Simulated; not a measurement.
# Pt: a line through a two-coordinate scan

Method: DFT PBE, scalar-relativistic, plane waves, PAW.

## (1) The starting structure

It takes space group P6_3/mmc (No. 194, hexagonal). Conventional cell: a = 2.759 Å, b = 2.759 Å, c = 4.781 Å, α = 90.00°, β = 90.00°, γ = 120.00°. Pt (site symmetry -6m2) has 12 Pt at 2.76 to 2.87 Å as nearest neighbours.

Coordinates:

```cif
data_structure
_symmetry_space_group_name_H-M 'P6_3/mmc'
_symmetry_Int_Tables_number 194
_cell_length_a 2.7585
_cell_length_b 2.7585
_cell_length_c 4.7814
_cell_angle_alpha 90.000
_cell_angle_beta 90.000
_cell_angle_gamma 120.000
_cell_volume 31.51
loop_
_atom_site_label
_atom_site_type_symbol
_atom_site_symmetry_multiplicity
_atom_site_Wyckoff_symbol
_atom_site_fract_x
_atom_site_fract_y
_atom_site_fract_z
_atom_site_occupancy
Pt1 Pt 2 c 0.66667 0.33333 0.75000 1
```

It goes back to a database entry, which need not be the stable form.

It is the result of an earlier relaxation at this level (volume 15.75 Å³/atom; gap on the mesh: none (metal)).

## (2) The scan

The energy is mapped over a normal mode and a strain (zone-centre modes of the cell shown) (x along [1 0 0], y along [1 2 0], z along [0 0 1] of the conventional cell).

The axes are (1) amplitude of mode 1 (24i cm⁻¹), largest displacement in the unstrained cell: 5 values from −0.193 Å; (2) equal normal strain along x, y and z: 5 values from −2.50 %.

Nothing else is relaxed (the pattern is fixed in fractional coordinates). Energies count from the relaxed high-symmetry cell. Points are written as (first, second).

The modes come from a phonon run on the reference cell, made beforehand.

Displacement patterns for an amplitude of 1 (Å):

| atom | x1 | y1 | z1 |
| --- | --- | --- | --- |
| Pt1 | 1.000 | 0.000 | 0.000 |
| Pt2 | -1.000 | 0.000 | 0.000 |

## (3) Grid point (−0.193 Å, −2.50 %)

input.yaml

```yaml
crystal:
  lattice:
    - [2.6895761249, 0.0, 0.0]
    - [-1.3447880625, 2.3292412496, 0.0]
    - [0.0, 0.0, 4.6618484215]
  atoms:
    - { symbol: Pt, position: [0.5967021104, 0.3333333333, 0.75] }
    - { symbol: Pt, position: [0.4032978896, 0.6666666667, 0.25] }
basis:
  ecutwfc: 420
kpoints:
  mp_grid: { grid: [18, 18, 10] }
hamiltonian:
  xc: pbe
scf:
  occupations: { method: gaussian, width: 0.15 }
output:
  forces: true
  stress: true
  eigenvalues: true
```

Command:

```bash
$ dft run input.yaml --threads 1 --pin off --max-ram 2048MiB --backend cpu --events-out ev --progress --plain --runs-dir out
```

**Question.** How long does this run take on 1 thread of Arm Neoverse V1, shared host, and how much memory does it need?

About 30 s, with a peak of 0.7 GiB.
